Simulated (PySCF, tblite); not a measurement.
# C7H14Ge: geometry, infrared bands and NMR shifts

Aim: predict the infrared bands and NMR shifts of C7H14Ge (`CC#C[CH2][Ge@@H]([CH3])[CH2]C`).

Computed with tblite 0.8.0 and PySCF 2.14.0, with density-fitted response routines of our own, on a single molecule in the gas phase. Atoms count from 0, in the outputs and in this text.

## 1. The molecule as given

22 atoms, charge 0, multiplicity 1; geometry from: force field or distance geometry start.

Bonds of the start (Å): C0–C1 1.48, C1–C2 1.19, C2–C3 1.48, C3–Ge4 1.93, Ge4–C5 1.95, Ge4–C6 1.95, C6–C7 1.52, C0–H8 1.11, C0–H9 1.11, C0–H10 1.10, C3–H11 1.10, C3–H12 1.13, Ge4–H13 1.54, C5–H14 1.10, C5–H15 1.11, C5–H16 1.10, C6–H17 1.11, C6–H18 1.10, C7–H19 1.11, C7–H20 1.10, C7–H21 1.12.

## 2. Optimising the geometry with GFN2-xTB

The job: settings as JSON, then the geometry in Å.

```
{"job": {"kind": "relax", "xc": "GFN2-xTB", "basis": "xTB"}, "charge": 0, "multiplicity": 1}
C      3.303300    -1.628400     0.621100
C      2.192800    -0.673300     0.805800
C      1.301100     0.098300     0.975800
C      0.188100     1.052500     1.149300
Ge    -1.025000     0.933200    -0.352800
C     -0.098500     1.504700    -1.971600
C     -1.639100    -0.897200    -0.600500
C     -2.380200    -1.374100     0.643800
H      4.134000    -1.125400     0.092500
H      2.933800    -2.486400     0.022700
H      3.646000    -1.989900     1.607100
H      0.587600     2.072700     1.235300
H     -0.365000     0.795500     2.098700
H     -2.236700     1.861200    -0.117500
H      0.770600     0.846300    -2.147300
H      0.259500     2.549100    -1.827100
H     -0.785400     1.457400    -2.830400
H     -0.764200    -1.561400    -0.781600
H     -2.313400    -0.939200    -1.472800
H     -3.253800    -0.719600     0.845300
H     -1.715100    -1.367600     1.525800
H     -2.751000    -2.412400     0.477400
```

The run is started by

```sh
OMP_NUM_THREADS=1 python probes_run.py task.json out
```

The driver reads the jobs from task.json and runs them one after another.

**Question.** This job is followed by: GFN2-xTB harmonic vibrations, gas phase; GIAO PBE0/pcSseg-1 NMR shielding, non-relativistic, gas phase. Predict these results of the whole session: strongest single infrared mode (GFN2-xTB); zero-point energy (GFN2-xTB); 13C shifts against TMS (PBE0/pcSseg-1); 1H shifts against TMS (PBE0/pcSseg-1, means over atoms taken as alike); 73Ge shifts against GeMe4 (PBE0/pcSseg-1); surface potential, least and greatest.

The runs gave:

```
                                                              quantity                                               value
                             strongest single infrared mode (GFN2-xTB)                               1840 cm⁻¹, 569 km/mol
                                          zero-point energy (GFN2-xTB)                                      113.0 kcal/mol
                                13C shifts against TMS (PBE0/pcSseg-1)          82.8, 80.6, 11.7, 10.3, 5.0, 3.4, -4.9 ppm
1H shifts against TMS (PBE0/pcSseg-1, means over atoms taken as alike)  4.33, 1.97, 1.95, 1.70, 1.27, 1.21, 0.82, 0.30 ppm
                             73Ge shifts against GeMe4 (PBE0/pcSseg-1)                                             -52 ppm
                                 surface potential, least and greatest                                  -0.97 V and 0.71 V
```

**Reading.** The optimisation took 52 steps and gained 0.224 eV; among the close pairs (by a distance rule), C3–Ge4 changed most, from 1.934 to 2.005 Å. All 60 modes are real, so the xTB geometry is a minimum. The strongest single mode, at 1840 cm⁻¹, moves mainly H13. GFN2-xTB is a fitted tight-binding method: band positions and strengths are rough. Its intensities can rank the bands wrongly. Spin-orbit coupling is left out, which matters for shieldings and couplings at and beside the heavy atoms.

Wall times with 22 atoms in the input: PBE0/pcSseg-1 NMR shielding in PySCF, 3.7 min, on one thread of Intel Xeon at 2.5 GHz. The hosts were shared with other jobs.
